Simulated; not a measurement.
# Y3Cu: structure types compared

2 trial structures of Y3Cu are relaxed, then compared.

Computed with an electronic-structure code (DFT PBE, scalar-relativistic, plane waves, PAW, unless a step's input says otherwise).

### 1 The system as given

It takes space group Pm-3n (No. 223, cubic). Conventional cell: a = 5.775 Å, b = 5.775 Å, c = 5.775 Å, α = 90.00°, β = 90.00°, γ = 90.00°. Around Y (site symmetry -4m2) lie 2 Y at 2.89 Å and 4 Cu at 3.23 Å. Cu (site symmetry m-3) is surrounded by 12 Y at 3.23 Å.

As a file:

```xyz
8
Lattice="5.7750 0.0000 0.0000 0.0000 5.7750 0.0000 0.0000 0.0000 5.7750" Properties=species:S:1:pos:R:3 pbc="T T T"
Y     0.0000    2.8875    1.4438
Y     0.0000    2.8875    4.3313
Y     1.4438    0.0000    2.8875
Y     4.3313    0.0000    2.8875
Y     2.8875    4.3313    0.0000
Y     2.8875    1.4438    0.0000
Cu    0.0000    0.0000    0.0000
Cu    2.8875    2.8875    2.8875
```

This is candidate A: A15 type (Pm-3n, No. 223).

### 2 Quick check of gap, pressure and forces (candidate A)

The input, input.yaml:

```yaml
crystal:
  lattice:
    - [5.7750290769, 0.0, 0.0]
    - [0.0, 5.7750290769, 0.0]
    - [0.0, 0.0, 5.7750290769]
  atoms:
    - { symbol: "Y", position: [0.0, 0.5, 0.25] }
    - { symbol: "Y", position: [0.0, 0.5, 0.75] }
    - { symbol: "Y", position: [0.25, 0.0, 0.5] }
    - { symbol: "Y", position: [0.75, 0.0, 0.5] }
    - { symbol: "Y", position: [0.5, 0.75, 0.0] }
    - { symbol: "Y", position: [0.5, 0.25, 0.0] }
    - { symbol: Cu, position: [0.0, 0.0, 0.0] }
    - { symbol: Cu, position: [0.5, 0.5, 0.5] }
basis:
  ecutwfc: 420
kpoints:
  mp_grid: { grid: [4, 4, 4] }
hamiltonian:
  xc: pbe
scf:
  occupations: { method: gaussian, width: 0.1 }
  lower_state_search: "off"
output:
  forces: true
  stress: true
  eigenvalues: true
```

Launch:

```
$ dft run input.yaml --threads 1 --pin off --max-ram 2560MiB --backend cpu --events-out ev --progress --plain --runs-dir out
```

What it wrote, shortened:

```text
Warning: RAYON_NUM_THREADS=1 ignored (pool sized by the plan → 1); use --threads N
[...]
Pseudopotentials: kind: paw
Pseudopotential: Y, paw, valence charge 11, recommended cutoff 420 eV (normal), Y.paw
Pseudopotential: Cu, paw, valence charge 19, recommended cutoff 420 eV (normal), Cu.paw
Functional definition: PBE
[...]
Crystal: 8 atoms, lattice volume = 192.603 Å³
Basis set: ecut = 420 eV, 3791 PW (Γ), exchange–correlation on 80×80×80 points (8 copies of the dense FFT grid, shifted against one another)
Bands: 63, of which v1, the nominal top of the filled ones, is band 52 counted from 1 (51 counted from 0)
Symmetry: 48 space group operations
Space group: Pm-3n (ITA 223), of the structure as read, at distance tolerance 5.8e-5 Å
[...]
Entropy (-TS):   -0.075062 eV (-9.383 meV/atom)
Fermi energy:    11.733067 eV
[...]
--- Forces (eV/Å), atoms counted from 1 ---
  atom   1  Y      0.00000000    -0.00000000    -0.00000000
  atom   2  Y      0.00000000    -0.00000000    -0.00000000
  atom   3  Y      0.00000000     0.00000000     0.00000000
  atom   4  Y     -0.00000000    -0.00000000     0.00000000
  atom   5  Y     -0.00000000     0.00000000    -0.00000000
  atom   6  Y      0.00000000     0.00000000     0.00000000
  atom   7  Cu     0.00000000    -0.00000000    -0.00000000
  atom   8  Cu     0.00000000    -0.00000000    -0.00000000
[...]
--- Stress (GPa, compression-positive) ---
        5.650484      -0.000000       0.000000
        0.000000       5.650484       0.000000
        0.000000       0.000000       5.650484
  P = ⅓ Tr σ = 5.6505 GPa (56.505 kbar)
--- Band table (eV; the first three rows and the last of 10) ---
[...]
```

Wall time 5.2 s (1 thread of Intel Xeon at 2.60GHz (Ice Lake), shared host); peak memory 0.5 GiB.

From the probe: pressure 5.7 GPa, largest force 0.00 eV/Å, gap on this mesh none (metal). Stress or forces are large, so a loose relaxation on a coarse mesh comes first.

### 3 Coarse relaxation (candidate A)

input.yaml: that of step 2 with these lines changed.

```diff
@@ -27 +27,6 @@
   eigenvalues: true
+relax:
+  adjacent_minimum: "off"
+  f_tol: 0.04
+  max_steps: 70
+  cell: { stress_tol: 0.4 }
```

Launch:

```
$ dft run input.yaml --threads 1 --pin off --max-ram 2560MiB --backend cpu --events-out ev --progress --plain --runs-dir out
```

What it wrote:

```text
Warning: RAYON_NUM_THREADS=1 ignored (pool sized by the plan → 1); use --threads N
Engine: dft, x86_64-unknown-linux-gnu
[... 4 set-up lines as earlier in the session ...]
  parameter kappa = 0.804
  parameter beta = 0.06672455060314922
  exchange = pbe_x(kappa = kappa, mu = beta*pi^2/3)
  correlation = pbe_c(beta = beta)
Crystal: 8 atoms, lattice volume = 192.603 Å³
Basis set: ecut = 420 eV, 3791 PW (Γ), exchange–correlation on 80×80×80 points (8 copies of the dense FFT grid, shifted against one another)
Bands: 63, of which v1, the nominal top of the filled ones, is band 52 counted from 1 (51 counted from 0)
[... 2 set-up lines as earlier in the session ...]
k-points: 10 of 64
Non-local potential: Y, projectors of the file, l = 0: 3, l = 1: 2, l = 2: 2, l = 3: 1
Non-local potential: Cu, projectors of the file, l = 0: 3, l = 1: 2, l = 2: 3, l = 3: 1
PAW form: soft (Blöchl's): semilocal exchange-correlation on the pseudo side does not see the compensation charge
PAW one-centre angular grid: Y, 590 points (default); XC on 64 Gauss nodes
PAW one-centre angular grid: Cu, 590 points (default); XC on 64 Gauss nodes
Initial density: superposition of atomic densities (neutral atoms: chi_scale 0, normalization atom), corrected by the library's trained network
Initial wavefunctions: pseudopotential atomic-orbital guess
Functional: x = pbe(κ = 0.804, μ = 0.2195149727645171), c = pbe(β = 0.06672455060314922)
SCF iter   1: F=—  HF=-36340.756722 eV  |F-HF|=—  |Δ(HF+E_count)|=         —  Δρ=5.73e-3  dr2=4.77e-2  ethr=1.77e-3  ⟨swp⟩=5.9  Hψ=2127  notcnv=0
preconditioner: auto → Kerker (q_TF=auto, 2.462 Å⁻¹)  [metal: Δε(μ)=0.003 eV  Ē_g=12.142 eV  σ=0.100 eV  W_gap=0.02  n_scr=56 (ndim 8)  ℏωp=22.6 eV  f_vac=0.000  D(μ)=14.55/eV (n_scr^D=170)]
SCF iter   2: F=—  HF=-36340.760649 eV  |F-HF|=—  |Δ(HF+E_count)|=   3.93e-3  Δρ=3.40e-3  dr2=1.82e-2  ethr=4.58e-5  ⟨swp⟩=2.3  Hψ=1013  notcnv=0
SCF iter   3: F=—  HF=-36340.760788 eV  |F-HF|=—  |Δ(HF+E_count)|=   1.39e-4  Δρ=2.30e-3  dr2=6.27e-3  ethr=1.75e-5  ⟨swp⟩=2.2  Hψ=908  notcnv=0
SCF iter   4: F=—  HF=-36340.759644 eV  |F-HF|=—  |Δ(HF+E_count)|=   1.14e-3  Δρ=4.00e-4  dr2=3.01e-4  ethr=6.03e-6  ⟨swp⟩=2.0  Hψ=860  notcnv=0
SCF iter   5: F=—  HF=-36340.759615 eV  |F-HF|=—  |Δ(HF+E_count)|=   2.97e-5  Δρ=2.12e-4  dr2=8.36e-5  ethr=2.89e-7  ⟨swp⟩=1.4  Hψ=630  notcnv=0
SCF iter   6: F=—  HF=-36340.759551 eV  |F-HF|=—  |Δ(HF+E_count)|=   6.40e-5  Δρ=3.07e-5  dr2=8.59e-7  ethr=8.04e-8  ⟨swp⟩=2.2  Hψ=858  notcnv=0
SCF iter   7: F=-36340.759551 eV  HF=-36340.759551 eV  |F-HF|=4.67e-9  |Δ(HF+E_count)|=   1.94e-7  Δρ=4.18e-6  dr2=1.70e-8  ethr=9.62e-11  ⟨swp⟩=8.1  Hψ=2548  notcnv=0
SCF 1 converged in 7 iterations: F = -36340.759551 eV  dr2 = 1.70e-8
relax step   1: F+E_penalty+E_count = -36340.75955093 eV  Δ(F+E_penalty+E_count) = +0.000e0 eV  max|allowed force component| = 1.988e-18 eV/Å  Δτ_max = 0.0000 Å  P = +5.650 GPa  Ω = 192.603 Å³  (7 SCF iters, dr2 threshold 1.00e-7 eV, accepted)
Crystal: 8 atoms, lattice volume = 222.166 Å³
Basis set: ecut = 420 eV, 4385 PW (Γ), exchange–correlation on 80×80×80 points (8 copies of the dense FFT grid, shifted against one another)
Initial density: handed on by an earlier stage of this run
Initial wavefunctions: those handed on with the density
SCF iter   1: F=—  HF=-36341.891457 eV  |F-HF|=—  |Δ(HF+E_count)|=         —  Δρ=4.61e-2  dr2=4.81e0  ethr=3.10e-3  ⟨swp⟩=9.7  Hψ=2595  notcnv=0
preconditioner: auto → Kerker (q_TF=auto, 2.404 Å⁻¹)  [metal: Δε(μ)=0.063 eV  Ē_g=3.734 eV  σ=0.100 eV  W_gap=0.34  n_scr=56 (ndim 8)  ℏωp=15.8 eV  f_vac=0.000  D(μ)=11.13/eV (n_scr^D=92)]
SCF iter   2: F=—  HF=-36341.802679 eV  |F-HF|=—  |Δ(HF+E_count)|=   8.88e-2  Δρ=5.94e-2  dr2=4.31e0  ethr=3.10e-3  ⟨swp⟩=3.0  Hψ=1449  notcnv=0  defer=15
SCF iter   3: F=—  HF=-36341.139681 eV  |F-HF|=—  |Δ(HF+E_count)|=   6.63e-1  Δρ=6.90e-3  dr2=1.65e-1  ethr=3.10e-3  ⟨swp⟩=2.1  Hψ=1007  notcnv=0  defer=13
SCF iter   4: F=—  HF=-36341.297271 eV  |F-HF|=—  |Δ(HF+E_count)|=   1.58e-1  Δρ=4.17e-2  dr2=2.80e0  ethr=1.59e-4  ⟨swp⟩=2.1  Hψ=915  notcnv=0  defer=13
SCF iter   5: F=—  HF=-36341.070140 eV  |F-HF|=—  |Δ(HF+E_count)|=   2.27e-1  Δρ=5.02e-3  dr2=7.08e-2  ethr=1.59e-4  ⟨swp⟩=3.0  Hψ=1426  notcnv=0  defer=13
SCF iter   6: F=—  HF=-36341.063019 eV  |F-HF|=—  |Δ(HF+E_count)|=   7.12e-3  Δρ=3.31e-3  dr2=1.84e-2  ethr=6.81e-5  ⟨swp⟩=2.0  Hψ=805  notcnv=0  defer=13
SCF iter   7: F=—  HF=-36341.060808 eV  |F-HF|=—  |Δ(HF+E_count)|=   2.21e-3  Δρ=3.35e-4  dr2=1.53e-4  ethr=1.77e-5  ⟨swp⟩=2.0  Hψ=743  notcnv=0  defer=13
SCF iter   8: F=—  HF=-36341.061022 eV  |F-HF|=—  |Δ(HF+E_count)|=   2.14e-4  Δρ=2.16e-4  dr2=1.12e-4  ethr=1.47e-7  ⟨swp⟩=2.0  Hψ=792  notcnv=0  defer=13
SCF iter   9: F=—  HF=-36341.061023 eV  |F-HF|=—  |Δ(HF+E_count)|=   1.15e-6  Δρ=1.85e-4  dr2=7.43e-5  ethr=1.07e-7  ⟨swp⟩=1.0  Hψ=617  notcnv=0  defer=13
SCF iter  10: F=—  HF=-36341.061018 eV  |F-HF|=—  |Δ(HF+E_count)|=   5.72e-6  Δρ=5.70e-5  dr2=6.88e-6  ethr=7.14e-8  ⟨swp⟩=2.0  Hψ=655  notcnv=0  defer=13
SCF iter  11: F=-36341.061017 eV  HF=-36341.061017 eV  |F-HF|=1.11e-7  |Δ(HF+E_count)|=   5.65e-7  Δρ=7.73e-6  dr2=1.22e-7  ethr=7.69e-10  ⟨swp⟩=9.4  Hψ=2693  notcnv=0
SCF 2 converged in 11 iterations: F = -36341.061017 eV  dr2 = 1.22e-7
relax step   2: F+E_penalty+E_count = -36341.06101701 eV  Δ(F+E_penalty+E_count) = -3.015e-1 eV  max|allowed force component| = 1.048e-17 eV/Å  Δτ_max = 0.0000 Å  P = -1.652 GPa  Ω = 222.166 Å³  energy of the carried Pulay correction = -2.252e-3 eV  (11 SCF iters, dr2 threshold 8.00e-7 eV, accepted)
Crystal: 8 atoms, lattice volume = 214.714 Å³
Basis set: ecut = 420 eV, 4169 PW (Γ), exchange–correlation on 80×80×80 points (8 copies of the dense FFT grid, shifted against one another)
iter 1 solved again at ethr=4.15e-4 eV; its pass at ethr=3.10e-3 eV (dr2=4.32e-1 eV) is discarded
SCF iter   1: F=—  HF=-36341.154097 eV  |F-HF|=—  |Δ(HF+E_count)|=         —  Δρ=1.46e-2  dr2=4.39e-1  ethr=4.15e-4  ⟨swp⟩=1.0  Hψ=2826  notcnv=0
preconditioner: auto → Kerker (q_TF=auto, 2.418 Å⁻¹)  [metal: Δε(μ)=0.022 eV  Ē_g=2.905 eV  σ=0.100 eV  W_gap=0.12  n_scr=56 (ndim 8)  ℏωp=16.0 eV  f_vac=0.000  D(μ)=14.30/eV (n_scr^D=146)]
SCF iter   2: F=—  HF=-36341.114407 eV  |F-HF|=—  |Δ(HF+E_count)|=   3.97e-2  Δρ=2.41e-3  dr2=3.30e-2  ethr=4.15e-4  ⟨swp⟩=2.0  Hψ=891  notcnv=0
SCF iter   3: F=—  HF=-36341.107476 eV  |F-HF|=—  |Δ(HF+E_count)|=   6.93e-3  Δρ=2.15e-3  dr2=1.67e-2  ethr=3.17e-5  ⟨swp⟩=2.0  Hψ=777  notcnv=0
SCF iter   4: F=—  HF=-36341.105337 eV  |F-HF|=—  |Δ(HF+E_count)|=   2.14e-3  Δρ=3.31e-4  dr2=3.15e-4  ethr=1.60e-5  ⟨swp⟩=2.0  Hψ=780  notcnv=0
SCF iter   5: F=—  HF=-36341.105529 eV  |F-HF|=—  |Δ(HF+E_count)|=   1.91e-4  Δρ=8.40e-5  dr2=1.23e-5  ethr=3.03e-7  ⟨swp⟩=2.0  Hψ=1168  notcnv=0
SCF iter   6: F=—  HF=-36341.105532 eV  |F-HF|=—  |Δ(HF+E_count)|=   3.53e-6  Δρ=2.32e-5  dr2=1.41e-6  ethr=1.18e-8  ⟨swp⟩=2.0  Hψ=758  notcnv=0
SCF iter   7: F=-36341.105532 eV  HF=-36341.105532 eV  |F-HF|=3.21e-9  |Δ(HF+E_count)|=   8.21e-8  Δρ=4.20e-6  dr2=3.35e-8  ethr=7.69e-10  ⟨swp⟩=8.2  Hψ=2560  notcnv=0
SCF 3 converged in 7 iterations: F = -36341.105532 eV  dr2 = 3.35e-8
relax step   3: F+E_penalty+E_count = -36341.10553207 eV  Δ(F+E_penalty+E_count) = -4.452e-2 eV  max|allowed force component| = 1.101e-17 eV/Å  Δτ_max = 0.0000 Å  P = -0.201 GPa  Ω = 214.714 Å³  energy of the carried Pulay correction = -1.715e-3 eV  (7 SCF iters, dr2 threshold 8.00e-7 eV, accepted)
Basis set: ecut = 420 eV, 4169 PW (Γ), exchange–correlation on 90×90×90 points (8 copies of the dense FFT grid, shifted against one another)
Initial wavefunctions: pseudopotential atomic-orbital guess (no wavefunctions were taken with the density)
iter 1 solved again at ethr=1.41e-6 eV; its pass at ethr=3.10e-3 eV (dr2=1.47e-3 eV) is discarded
SCF iter   1: F=—  HF=-36341.101147 eV  |F-HF|=—  |Δ(HF+E_count)|=         —  Δρ=7.63e-4  dr2=2.93e-5  ethr=1.41e-6  ⟨swp⟩=3.0  Hψ=3747  notcnv=0
preconditioner: auto → Kerker (q_TF=auto, 2.418 Å⁻¹)  [metal: Δε(μ)=0.032 eV  Ē_g=3.058 eV  σ=0.100 eV  W_gap=0.18  n_scr=56 (ndim 8)  ℏωp=16.0 eV  f_vac=0.000  D(μ)=13.98/eV (n_scr^D=146)]
SCF iter   2: F=—  HF=-36341.105630 eV  |F-HF|=—  |Δ(HF+E_count)|=   4.48e-3  Δρ=3.90e-4  dr2=9.65e-6  ethr=2.82e-8  ⟨swp⟩=1.7  Hψ=799  notcnv=0
SCF iter   3: F=—  HF=-36341.107152 eV  |F-HF|=—  |Δ(HF+E_count)|=   1.52e-3  Δρ=4.95e-5  dr2=2.58e-6  ethr=9.28e-9  ⟨swp⟩=2.0  Hψ=745  notcnv=0
SCF iter   4: F=—  HF=-36341.107024 eV  |F-HF|=—  |Δ(HF+E_count)|=   1.27e-4  Δρ=2.91e-6  dr2=9.82e-9  ethr=2.48e-9  ⟨swp⟩=2.0  Hψ=838  notcnv=0
SCF iter   5: F=—  HF=-36341.107024 eV  |F-HF|=—  |Δ(HF+E_count)|=   2.19e-8  Δρ=3.31e-6  dr2=5.20e-9  ethr=9.44e-12  ⟨swp⟩=2.1  Hψ=1145  notcnv=0
SCF iter   6: F=-36341.107024 eV  HF=-36341.107024 eV  |F-HF|=3.35e-10  |Δ(HF+E_count)|=   8.30e-8  Δρ=6.59e-7  dr2=5.29e-10  ethr=4.92e-12  ⟨swp⟩=4.3  Hψ=1839  notcnv=0
SCF 4 converged in 6 iterations: F = -36341.107024 eV  dr2 = 5.29e-10
relax step   4: F+E_penalty+E_count = -36341.10702446 eV  Δ(F+E_penalty+E_count) = -1.492e-3 eV  max|allowed force component| = 1.082e-17 eV/Å  Δτ_max = 0.0000 Å  P = -0.198 GPa  Ω = 214.714 Å³  stress off target by 1.98e-1 GPa  SCF on the basis re-selected at this cell (its energy is not comparable with the rows above)  (6 SCF iters)
basis re-selected at this cell: Δ(F+E_penalty+E_count) = -1.492e-3 eV, ΔP = +0.003 GPa vs the last step (what re-selecting the basis moved, of the pressure what is left beyond the Pulay correction that the steps carried, after the strain that the cell walked since its last selection, with what the two solves' SCF thresholds leave and, on support functions, any second-order correction that the steps lacked; it is no measure of the basis error at this ecutwfc). The dense FFT grid was sized anew with the basis: this SCF ran on 45×45×45 points, the steps before it on 40×40×40, so part of this shift can come from that change (see relax.cell in the input reference). This SCF's stress stands 1.98e-1 GPa from its target on what of the cell is left free (relax.cell.stress_tol is 4.00e-1 GPa) and its largest allowed force component is 1.08e-17 eV/Å (relax.f_tol is 4.00e-2 eV/Å): within both
SCF converged after 6 iterations
Free energy (F): -36341.107024 eV
Harris-Foulkes:  -36341.107024 eV  (|F-HF|=3.35e-10)
Internal energy: -36341.037121 eV  (E = F + TS)
E sigma→0 (E₀):  -36341.072073 eV
Entropy (-TS):   -0.069904 eV (-8.738 meV/atom)
Fermi energy:    10.341484 eV
--- Per-component energies (eV) ---
  E_band       = -1608.775080
  E_kinetic    = 2431.148649
  E_local      = -14826.928850  (includes V_loc(G=0)·N_el)
  E_nonlocal   = 1080.483116
  E_hartree    = 6177.154371
  E_xc         = -1216.845965
  E_vxc        = -1422.445017  (∫ρ·V_xc dr)
  E_paw        = -20279.027624  (= ΣΔE_a)
  E_vpaw       = -1225.339203  (= ΣTr[D̂ρ^β])
  E_aug_tail   = 0.000578  (compensation charges beyond the density's cutoff)
  E_ewald      = -9707.021394
  E_smearing   = -0.069904  (= −TS)
  E_closure    = 0.000000  (closes the sum)
  Σ components = -36341.107024   (vs F -36341.107024, Δ=0.00e0)
--- Forces (eV/Å), atoms counted from 1 ---
  atom   1  Y     -0.00000000    -0.00000000     0.00000000
  atom   2  Y      0.00000000     0.00000000    -0.00000000
  atom   3  Y      0.00000000     0.00000000     0.00000000
  atom   4  Y     -0.00000000    -0.00000000    -0.00000000
  atom   5  Y      0.00000000     0.00000000     0.00000000
  atom   6  Y     -0.00000000    -0.00000000     0.00000000
  atom   7  Cu     0.00000000    -0.00000000    -0.00000000
  atom   8  Cu    -0.00000000    -0.00000000    -0.00000000
  max |Σ_I F_I| component: 4.05e-18 eV/Å
--- Stress (GPa, compression-positive) ---
       -0.197544       0.000000       0.000000
       -0.000000      -0.197544      -0.000000
        0.000000      -0.000000      -0.197544
  P = ⅓ Tr σ = -0.1975 GPa (-1.975 kbar)
--- Band table (eV; the first three rows and the last of 10) ---
  k-point 0: bands = ["-101.9112", "-101.9111", "-59.2759", "-59.2759", "-59.2759", "-59.2758", "-59.2758", "-59.2758", "-32.2752", "-32.2261", "-32.2261", "-32.0718", "-32.0718", "-32.0718", "-13.0187", "-13.0187", "-12.8931", "-12.3821", "-12.3821", "-12.3821", "-12.0927", "-12.0927", "-12.0927", "-12.0767", "-12.0767", "-12.0767", "-12.0040", "-12.0040", "-12.0040", "-11.6104", "-11.6104", "-11.6104", "5.0983", "7.3880", "7.7015", "7.7015", "7.9044", "7.9044", "7.9044", "7.9538", "7.9538", "8.0193", "8.0193", "8.0193", "9.1543", "9.1543", "9.1543", "9.4264", "9.4264", "9.8369", "9.8369", "9.8369", "9.9665", "10.0060", "10.0060", "10.0060", "10.8204", "11.5005", "11.5005", "11.5005", "11.7065", "11.7065", "14.0169"]
  k-point 1: bands = ["-101.9111", "-101.9111", "-59.2759", "-59.2759", "-59.2759", "-59.2759", "-59.2758", "-59.2758", "-32.2641", "-32.2315", "-32.2080", "-32.0967", "-32.0718", "-32.0718", "-13.0109", "-12.9706", "-12.7750", "-12.3770", "-12.3770", "-12.3322", "-12.1297", "-12.1297", "-12.1188", "-12.0798", "-12.0320", "-12.0320", "-12.0171", "-12.0167", "-12.0167", "-11.8275", "-11.6109", "-11.6109", "5.4381", "7.1330", "7.6390", "7.7857", "7.8725", "7.8725", "7.9112", "7.9158", "7.9486", "7.9897", "7.9897", "7.9954", "8.7946", "8.9179", "9.3033", "9.3033", "9.7975", "9.7975", "9.8009", "10.1250", "10.1992", "10.1992", "10.2401", "10.3608", "10.9708", "11.4655", "11.5454", "11.5454", "11.7480", "11.7613", "13.7940"]
  k-point 2: bands = ["-101.9111", "-101.9111", "-59.2759", "-59.2759", "-59.2758", "-59.2758", "-59.2758", "-59.2758", "-32.2456", "-32.2456", "-32.1551", "-32.1551", "-32.0718", "-32.0718", "-12.9893", "-12.9893", "-12.3725", "-12.3725", "-12.3263", "-12.3263", "-12.2194", "-12.2194", "-12.1404", "-12.1404", "-12.0486", "-12.0486", "-12.0393", "-12.0393", "-12.0031", "-12.0031", "-11.6115", "-11.6115", "6.3053", "6.3053", "7.6972", "7.6972", "7.8392", "7.8392", "7.9263", "7.9263", "7.9495", "7.9495", "7.9698", "7.9698", "8.5102", "8.5102", "9.4833", "9.4833", "9.6613", "9.6613", "10.3793", "10.3793", "10.6677", "10.6677", "10.8348", "10.8348", "11.2777", "11.2777", "11.3161", "11.3161", "11.5659", "11.5659", "13.4535"]
  k-point 9: bands = ["-101.9111", "-101.9111", "-59.2759", "-59.2759", "-59.2759", "-59.2759", "-59.2759", "-59.2759", "-32.1582", "-32.1582", "-32.1582", "-32.1582", "-32.1582", "-32.1582", "-12.3646", "-12.3646", "-12.3646", "-12.3646", "-12.3646", "-12.3646", "-12.3195", "-12.3195", "-12.1036", "-12.1036", "-12.1036", "-12.1036", "-12.1036", "-12.1036", "-12.0492", "-12.0492", "-12.0492", "-12.0492", "7.4069", "7.4069", "7.7600", "7.7600", "7.7600", "7.7600", "7.7600", "7.7600", "7.9039", "7.9039", "7.9039", "7.9039", "9.0609", "9.0609", "9.0609", "9.0609", "9.0609", "9.0609", "10.7440", "10.7440", "10.7440", "10.7440", "10.7440", "10.7440", "12.1217", "12.1217", "12.1217", "12.1217", "12.1217", "12.1217", "12.2227"]
--- Relaxed structure (3 steps of the walk, 3 accepted, 1 SCFs on fresh bases) ---
  F+E_penalty+E_count = -36341.10702446 eV   max|allowed force component| = 1.082e-17 eV/Å   (the final SCF, on the basis selected at the relaxed cell)
  cell:  # Å, volume = 214.7135 Å³
    - [5.988064693736614, 1.5407439555097887e-33, -1.6691392851356043e-33]
    - [1.5407439555097887e-33, 5.988064693736614, 0.0]
    - [-1.6691392851356043e-33, 0.0, 5.988064693736614]
  atoms:
    - { symbol: Y, position: [-5.577751979289408e-35, 0.49999999999999994, 0.24999999999999997] }
    - { symbol: Y, position: [1.2903300900318011e-34, 0.49999999999999994, 0.7499999999999999] }
    - { symbol: Y, position: [0.24999999999999997, 1.1416045117595836e-34, 0.49999999999999994] }
    - { symbol: Y, position: [0.7499999999999999, 1.0547574587539096e-34, 0.49999999999999994] }
    - { symbol: Y, position: [0.49999999999999994, 0.7499999999999999, 2.54461865306625e-35] }
    - { symbol: Y, position: [0.49999999999999994, 0.24999999999999997, -1.5380613087304855e-34] }
    - { symbol: Cu, position: [-4.4313708796145127e-35, 2.1407798565898612e-35, 2.561988063667381e-35] }
    - { symbol: Cu, position: [0.49999999999999994, 0.49999999999999994, 0.49999999999999994] }
```

Wall time 28 s (1 thread of Intel Xeon at 2.60GHz (Ice Lake), shared host); peak memory 0.57 GiB.

Relaxation path:

```
step  E - E(step 1) (eV/cell)  largest force component (eV/Å)  pressure (GPa)  volume (Å³)
   1                   0.0000                          0.0000            5.65       192.60
   2                  -0.3015                          0.0000           -1.65       222.17
   3                  -0.3460                          0.0000           -0.20       214.71
   4                  -0.3475                          0.0000           -0.20       214.71
```

Step 1 is the start. Step 4 repeats the geometry before it on a plane-wave basis chosen anew for that cell, so its energy need not be comparable with the rows above.

|  | before | after | change |
| --- | --- | --- | --- |
| a (Å) | 5.775 | 5.988 | +3.7 % |
| b (Å) | 5.775 | 5.988 | +3.7 % |
| c (Å) | 5.775 | 5.988 | +3.7 % |
| volume (Å³/atom) | 24.08 | 26.84 | +11.5 % |
| shortest distance (Å) | 2.888 | 2.994 | +3.7 % |
| space group (0.01 Å) | Pm-3n | Pm-3n | same |

The run keeps the 48 symmetry operations of the start, so it could not have lowered the symmetry.

[end of part 1 of 3]
